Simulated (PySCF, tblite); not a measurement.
**C₄H₆AlB₂N: geometry, infrared bands and NMR shifts**

Wanted: the infrared bands and NMR shifts of C₄H₆AlB₂N (`BB[NH][Al]([C]#C)[C]#C`), by calculation.

The runs use tblite 0.8.0 and PySCF 2.14.0, with density-fitted response routines of our own; the level of theory stands in each step. All values are computed, except where a source is named. Atoms count from 0, in the outputs and in this text.

### 1 The starting structure

14 atoms, charge 0, multiplicity 1; geometry from: force field or distance geometry start.

Bonds of the start (Å): B0–B1 1.65, B1–N2 1.52, N2–Al3 1.88, Al3–C4 1.95, C4–C5 1.22, Al3–C6 1.97, C6–C7 1.21, B0–H8 1.18, B0–H9 1.20, B1–H10 1.20, N2–H11 1.06, C5–H12 1.06, C7–H13 1.06.

### 2 Optimising the geometry with GFN2-xTB

Job settings and geometry (Å):

```
{"job": {"kind": "relax", "xc": "GFN2-xTB", "basis": "xTB"}, "charge": 0, "multiplicity": 1}
B     -3.116000    -0.074200     0.693600
B     -1.648500    -0.829400     0.730800
N     -0.644100    -0.795100    -0.412200
Al     0.963400     0.075800     0.045800
C      0.963000     2.009900     0.306900
C      0.965500     3.220300     0.429500
C      2.649100    -0.934600     0.043300
C      3.700700    -1.541800     0.062500
H     -3.235400     1.081800     0.476900
H     -4.077800    -0.786100     0.595900
H     -1.634600    -1.839800     1.376100
H     -0.486600    -1.790600    -0.731100
H      0.978000     4.275000     0.561100
H      4.622700    -2.071600     0.078700
```

Command:

```sh
> OMP_NUM_THREADS=1 python probes_run.py task.json out
```

The driver reads the jobs from task.json and runs them one after another.

Output:

```text
step      E/eV     max force
  0    -486.96920    1.684
  1    -487.08915    1.133
  2    -487.12412    4.172
  3    -487.25878    0.828
  4    -487.28640    0.482
  5    -487.31702    1.009
  6    -487.32153    1.443
  7    -487.33925    0.407
  8    -487.35351    0.370
  9    -487.37640    0.876
 10    -487.40454    0.923
 11    -487.43357    0.671
 12    -487.46301    0.610
 13    -487.49921    0.725
 14    -487.53319    0.870
 15    -487.56154    0.610
 16    -487.59312    0.590
 17    -487.63256    0.697
 18    -487.67727    1.170
 19    -487.67858    1.052
 20    -487.72448    0.484
 21    -487.73867    0.365
 22    -487.76265    0.499
 23    -487.77578    0.483
 24    -487.79202    0.400
 25    -487.80178    0.271
 26    -487.81136    0.267
 27    -487.82173    0.292
 28    -487.83299    0.344
 29    -487.84197    0.298
 30    -487.84815    0.247
 31    -487.85208    0.222
 32    -487.85783    0.373
 33    -487.86627    0.376
 34    -487.87584    0.249
 35    -487.88336    0.243
 36    -487.89041    0.278
 37    -487.89668    0.258
 38    -487.90381    0.234
 39    -487.91027    0.263
 40    -487.91790    0.311
 41    -487.92521    0.280
 42    -487.93641    0.302
 43    -487.94251    0.283
 44    -487.95966    0.343
 45    -487.97223    0.355
 46    -487.98304    0.233
 47    -487.98535    0.224
 48    -487.98694    0.297
 49    -487.99072    0.119
 50    -487.99311    0.118
 51    -488.00075    0.226
 52    -488.00507    0.187
 53    -488.00866    0.153
 54    -488.01220    0.243
 55    -488.01438    0.123
 56    -488.01627    0.143
 57    -488.01721    0.108
 58    -488.01799    0.087
 59    -488.01871    0.096
 60    -488.02018    0.084
 61    -488.02081    0.060
 62    -488.02158    0.077
 63    -488.02216    0.112
 64    -488.02270    0.101
 65    -488.02312    0.059
 66    -488.02368    0.060
 67    -488.02442    0.082
 68    -488.02522    0.107
 69    -488.02576    0.088
 70    -488.02601    0.035
 71    -488.02619    0.034
 72    -488.02646    0.064
 73    -488.02681    0.084
 74    -488.02708    0.075
 75    -488.02722    0.032
 76    -488.02732    0.025
 77    -488.02747    0.035
 78    -488.02771    0.061
 79    -488.02800    0.065
 80    -488.02819    0.040
 81    -488.02827    0.030
 82    -488.02833    0.020
 83    -488.02841    0.025
 84    -488.02860    0.043
 85    -488.02890    0.052
 86    -488.02928    0.049
 87    -488.02958    0.051
 88    -488.02979    0.039
 89    -488.03005    0.043
 90    -488.03046    0.071
 91    -488.03102    0.083
 92    -488.03157    0.068
 93    -488.03189    0.069
 94    -488.03206    0.033
 95    -488.03213    0.033
 96    -488.03220    0.034
 97    -488.03230    0.035
 98    -488.03243    0.041
 99    -488.03260    0.045
100    -488.03277    0.038
101    -488.03292    0.038
102    -488.03306    0.063
103    -488.03326    0.044
104    -488.03366    0.079
105    -488.03443    0.120
106    -488.03553    0.123
107    -488.03650    0.122
108    -488.03704    0.035
109    -488.03715    0.030
110    -488.03719    0.018
111    -488.03722    0.024
112    -488.03728    0.033
113    -488.03731    0.019
114    -488.03734    0.018
115    -488.03735    0.010
```

Hardware: 1 thread of Arm Neoverse N1, shared host.

Relaxation path: (not every step is listed)

```
step  energy from step 0 (eV)  largest force (eV/Å)
   0                   0.0000                1.6837
   1                  -0.1200                1.1331
   2                  -0.1549                4.1720
   3                  -0.2896                0.8284
   4                  -0.3172                0.4818
   5                  -0.3478                1.0090
   6                  -0.3523                1.4430
   7                  -0.3700                0.4073
   8                  -0.3843                0.3703
  18                  -0.7081                1.1697
  28                  -0.8638                0.3442
  38                  -0.9346                0.2335
  48                  -1.0177                0.2966
  58                  -1.0488                0.0868
  68                  -1.0560                0.1072
  78                  -1.0585                0.0605
  88                  -1.0606                0.0387
  98                  -1.0632                0.0414
 108                  -1.0678                0.0355
 110                  -1.0680                0.0179
 111                  -1.0680                0.0237
 112                  -1.0681                0.0332
 113                  -1.0681                0.0192
 114                  -1.0681                0.0182
 115                  -1.0682                0.0099
```

Distances of close pairs at the start and the end, largest changes first:

```
  bond  before (Å)  after (Å)  change (Å)
 B1–N2       1.522      1.421      -0.101
N2–Al3       1.885      1.808      -0.077
N2–H11       1.057      1.021      -0.036
 B0–H9       1.201      1.175      -0.026
Al3–C6       1.965      1.944      -0.021
B1–H10       1.199      1.188      -0.011
Al3–C4       1.952      1.942      -0.010
C7–H13       1.064      1.055      -0.008
```

The next job starts from the end point, and lists it.

### 3 Infrared spectrum with GFN2-xTB

Job settings and geometry (Å):

```
{"job": {"kind": "ir", "xc": "GFN2-xTB", "basis": "xTB"}, "charge": 0, "multiplicity": 1}
B     -2.637067     0.301011     0.582965
B     -1.870306    -1.157547     0.591347
N     -0.463094    -1.277156     0.436624
Al     0.889374    -0.099290     0.206968
C      0.610822     1.822563     0.212764
C      0.476436     3.026044     0.214374
C      2.648975    -0.888829    -0.040880
C      3.762119    -1.342402    -0.184857
H     -2.858030     0.908069     1.563621
H     -3.054319     0.785164    -0.402589
H     -2.470274    -2.174641     0.721547
H     -0.117984    -2.238051     0.452073
H      0.350815     4.073976     0.214789
H      4.731855    -1.739384    -0.310887
```

Output:

```text
mode    cm-1     km/mol
  1      25.4      0.86
  2      41.1      0.21
  3      60.9      0.08
  4      92.6      1.29
  5     106.5      0.99
  6     157.0      1.15
  7     161.0      0.41
  8     183.6     11.58
  9     254.4     52.21
 10     254.6      1.78
 11     313.0     10.85
 12     333.3     36.63
 13     435.9      6.49
 14     444.5     14.55
 15     638.4    135.44
 16     671.2     10.65
 17     682.4      2.68
 18     682.7     38.63
 19     687.5     31.14
 20     696.1     54.62
 21     699.0     92.11
 22     740.5    185.36
 23     819.0     72.69
 24     821.5    109.03
 25    1018.5     44.38
 26    1164.9     64.55
 27    1185.3     47.53
 28    1252.2    204.76
 29    2130.8     46.64
 30    2133.4     28.99
 31    2467.2    244.30
 32    2599.7     85.85
 33    2611.8    147.73
 34    3258.2     14.62
 35    3317.9      8.02
 36    3318.6      4.31
```

Hardware: 1 thread of Arm Neoverse N1, shared host.

Which atoms move in the most intense modes:

```
cm⁻¹  km/mol                                atoms
 638   135.4                    Al3 57 %, C7 13 %
 699    92.1         H13 26 %, Al3 22 %, H12 12 %
 740   185.4  B0 28 %, H8 16 %, H9 16 %, Al3 12 %
 822   109.0                    H10 39 %, B1 27 %
1252   204.8                     B1 60 %, N2 29 %
2467   244.3                             H10 92 %
2600    85.8                     H9 59 %, H8 36 %
2612   147.7            H8 57 %, H9 33 %, B0 11 %
```

### 4 NMR shieldings: PBE0/pcSseg-1

The job, as its differences from that of step 3:

```diff
@@ -1,2 +1,2 @@
-{"job": {"kind": "ir", "xc": "GFN2-xTB", "basis": "xTB"}, "charge": 0, "multiplicity": 1}
+{"job": {"kind": "nmr", "xc": "PBE0", "basis": "pcSseg-1"}, "charge": 0, "multiplicity": 1}
 B     -2.637067     0.301011     0.582965
```

Method: GIAO PBE0/pcSseg-1 NMR shielding, non-relativistic, gas phase.

Output:

```text
coarse grid: 12928 points
cycle   1  E = -502.2012384295  dE =  6.142e-01  |g| = 6.146e-01  |ddm| = 3.680e+00
cycle   2  E = -502.1681903636  dE =  3.305e-02  |g| = 7.342e-01  |ddm| = 1.265e+00
cycle   3  E = -502.2927642058  dE = -1.246e-01  |g| = 1.749e-01  |ddm| = 6.191e-01
cycle   4  E = -502.2998789538  dE = -7.115e-03  |g| = 5.230e-02  |ddm| = 1.519e-01
cycle   5  E = -502.3003503518  dE = -4.714e-04  |g| = 3.250e-02  |ddm| = 5.482e-02
cycle   6  E = -502.3006073834  dE = -2.570e-04  |g| = 2.426e-03  |ddm| = 2.197e-02
cycle   7  E = -502.3006088603  dE = -1.477e-06  |g| = 5.434e-04  |ddm| = 3.207e-03
final grid: 122368 points
cycle   8  E = -502.3451947104  dE = -3.233e-05  |g| = 7.032e-03  |ddm| = 3.242e-02
cycle   9  E = -502.3451883539  dE =  6.356e-06  |g| = 9.162e-03  |ddm| = 1.285e-02
cycle  10  E = -502.3452068806  dE = -1.853e-05  |g| = 1.444e-03  |ddm| = 6.518e-03
cycle  11  E = -502.3452073926  dE = -5.120e-07  |g| = 2.701e-04  |ddm| = 1.267e-03
cycle  12  E = -502.3452074018  dE = -9.113e-09  |g| = 1.763e-04  |ddm| = 2.798e-04
cycle  13  E = -502.3452074092  dE = -7.452e-09  |g| = 4.417e-05  |ddm| = 1.381e-04
cycle  14  E = -502.3452074097  dE = -5.000e-10  |g| = 1.184e-05  |ddm| = 4.478e-05
converged SCF energy = -502.3452074097

GIAO shielding tensors (ppm)
atom      isotropic    diamagn.    paramagn.     s11        s22        s33       span
  0 B       -5.856     195.441    -201.297   -126.460    -36.119    145.011    271.471
  1 B       39.095     193.441    -154.346    -31.656     32.113    116.827    148.483
  2 N      122.706     320.432    -197.726      7.836    122.084    238.197    230.361
  3 Al     423.361     799.420    -376.058    400.103    424.348    445.633     45.530
  4 C       96.235     253.188    -156.953      1.818      2.477    284.411    282.592
  5 C       80.095     260.887    -180.792    -13.360    -11.558    265.204    278.564
  6 C       93.959     252.409    -158.451     -3.466      0.652    284.691    288.157
  7 C       81.484     260.016    -178.532    -13.329     -6.171    263.951    277.280
  8 H       21.841      29.770      -7.929      9.082     25.420     31.021     21.938
  9 H       21.852      29.971      -8.119      9.078     25.480     30.998     21.920
 10 H       25.016      28.242      -3.226     21.879     25.647     27.521      5.642
 11 H       26.424      29.639      -3.215     22.559     26.372     30.340      7.780
 12 H       30.034      32.755      -2.721     24.542     24.902     40.658     16.116
 13 H       29.945      32.253      -2.308     24.617     24.629     40.589     15.971
```

It took 47 s on 1 thread of Arm Neoverse N1, shared host; peak memory 0.87 GiB.

Shifts follow as δ = σ(reference) − σ, with reference shieldings (ppm) from runs at the same level and on the same kind of geometry: 1H TMS 31.72, 13C TMS 186.9, 15N NH3 267.7, 11B BF3·OEt2 100.1, 27Al AlH4- 490.0. The references are single molecules in the gas phase, so shifts against H2O, NH3 or PH3 are not on the usual liquid scales. Shifts against hydride references such as AlH4− lie on their own scale. Atoms listed in one row are averaged.

```
   atoms                             environment  σ (ppm)  δ (ppm)
  C5, C7                  terminal alkyne carbon     80.8    106.1
  C4, C6                           alkyne carbon     95.1     91.8
  H8, H9         hydrogen on a boron bonded to B    21.85     9.87
     H10      hydrogen on a boron bonded to B, N    25.02     6.70
     H11  hydrogen on a nitrogen bonded to Al, B    26.42     5.29
H12, H13    hydrogen on a terminal alkyne carbon    29.99     1.73
      B0                  boron bonded to B, 2 H     -5.9    105.9
      B1                 boron bonded to B, N, H     39.1     61.0
      N2             nitrogen bonded to Al, B, H    122.7    145.0
     Al3              aluminium bonded to 2 C, N    423.4     66.6
```

The run also stored atomic charges by several schemes (e):

```
 atoms  Mulliken    IAO  Hirshfeld  ESP fit
    B0     -0.09  -0.08       0.08     0.17
    B1      0.18   0.01       0.07     0.22
    N2     -0.74  -0.66      -0.32    -0.99
   Al3      0.92   1.07       0.63     1.41
C4, C6     -0.24  -0.38      -0.22    -0.60
C5, C7     -0.11  -0.17      -0.08    -0.12
```

Mayer bond orders: B0–B1 1.06, B1–N2 1.22, N2–Al3 0.96, Al3–C4 0.95, C4–C5 2.45, Al3–C6 0.94, C6–C7 2.46.

Orbitals, density, ELF and potential are computed afterwards from the orbital file.

Frontier orbitals at PBE0/pcSseg-1, with the share of their density that lies nearest to each atom:

| orbital | energy (eV) | lies on |
| --- | --- | --- |
| HOMO | -7.86 | B0, B1 about 26 % each; H10 19 %; H8, H9 about 7 % each |
| LUMO | -1.77 | Al3 42 %; 4 C atoms about 10 % each |

ELF in a plane through or near 12 of the atoms.

Ten even steps from ' ' (0.00) to '@' (1.00):
```
                                                        
                                                        
                                                        
                                                        
                              ::@@@@##                  
                        ##++  --@@@@@@++                
              ....    --@@@@==::@@@@%%..                
        ::::==++++==    **##==%%%%--**..                
      %%@@%%**####**++..++##--##--@@##                  
      @@@@@@++::++::@@..==::**..++++@@::--..            
      ==%%##**%%##**@@::%%....      --**--..            
          ::++++++++--::++@@%%++    ......              
            ..::::    ==%%..==**--                      
                      ==****%%%%++..                    
                      ==********++..                    
                      ..--**@@@@@@..                    
                          --@@@@@@                      
                            ==**..                      
                                                        
                                                        
```
The map spans 15.3 Å across and 13.3 Å up, centred on the molecule. Atoms in the plane (x, y in Å): B0 (2.6, 0.4), B1 (1.5, 1.6), N2 (0.1, 1.4), Al3 (-0.9, -0.1), C4 (-0.1, -1.9), C5 (0.3, -3.0), C6 (-2.8, 0.2), C7 (-4.0, 0.3), H10 (1.9, 2.7), H11 (-0.4, 2.2), H12 (0.7, -4.0), H13 (-5.1, 0.4).

log10 of the density (e/Å³) in the same plane.

Ten even steps from ' ' (-4.0) to '@' (1.9):
```
                                                        
                                                        
                                                        
                              ....::..                  
                        ....::----==--::..              
                    ..::--==--==++**++--::..            
        ..::::----::::==++**++++****++--::..            
    ..::--==============**######@@**++==--::..          
    ..--++********++++++**####********++==--..          
    ::==**##%%%%##%%****##****++++**@@**++==::..        
    ..--++++************@@**++====++++**++==::..        
      ..--======++++++++******++----====----::          
        ..::--------==++**##**++==--::::::::..          
            ......::--==**####**++--::..                
                  ..::==++**@@**++--::                  
                    ::--==++**##++--..                  
                      ::--==++++==::                    
                        ..::----::..                    
                                                        
                                                        
```
The map spans 15.3 Å across and 13.3 Å up, centred on the molecule. Atoms in the plane (x, y in Å): B0 (2.6, 0.4), B1 (1.5, 1.6), N2 (0.1, 1.4), Al3 (-0.9, -0.1), C4 (-0.1, -1.9), C5 (0.3, -3.0), C6 (-2.8, 0.2), C7 (-4.0, 0.3), H10 (1.9, 2.7), H11 (-0.4, 2.2), H12 (0.7, -4.0), H13 (-5.1, 0.4).

On the surface of density 0.002 e/bohr³ the electrostatic potential runs from -0.71 V near C6 to 2.76 V near Al3.

### 5 What came out

| quantity | value |
| --- | --- |
| strongest single infrared mode (GFN2-xTB) | 2467 cm⁻¹, 244 km/mol |
| zero-point energy (GFN2-xTB) | 52.1 kcal/mol |
| 13C shifts against TMS (PBE0/pcSseg-1) | 106.1, 91.8 ppm |
| 1H shifts against TMS (PBE0/pcSseg-1) | 9.87, 6.70, 5.29, 1.73 ppm |
| 11B shifts against BF3·OEt2 (PBE0/pcSseg-1) | 105.9, 61.0 ppm |
| 15N shifts against NH3 (PBE0/pcSseg-1) | 145.0 ppm |
| 27Al shifts against AlH4- (PBE0/pcSseg-1) | 66.6 ppm |
| surface potential, least and greatest | -0.71 V and 2.76 V |

In words: Relaxing lowered the energy by 1.068 eV in 115 steps; the bonded pair that moved most is B1–N2, from 1.522 to 1.421 Å. No mode is imaginary among the 36: a minimum at this level. The strongest single mode, at 2467 cm⁻¹, moves mainly H10. Unscaled tight-binding wavenumbers are off by several per cent, some by more. Its intensities can rank the bands wrongly. At PBE0/pcSseg-1, counted by nearest atom on the grid, the HOMO lies on B0, B1 about 26 % each; H10 19 %, the LUMO on Al3 42 %; 4 C atoms about 10 % each.
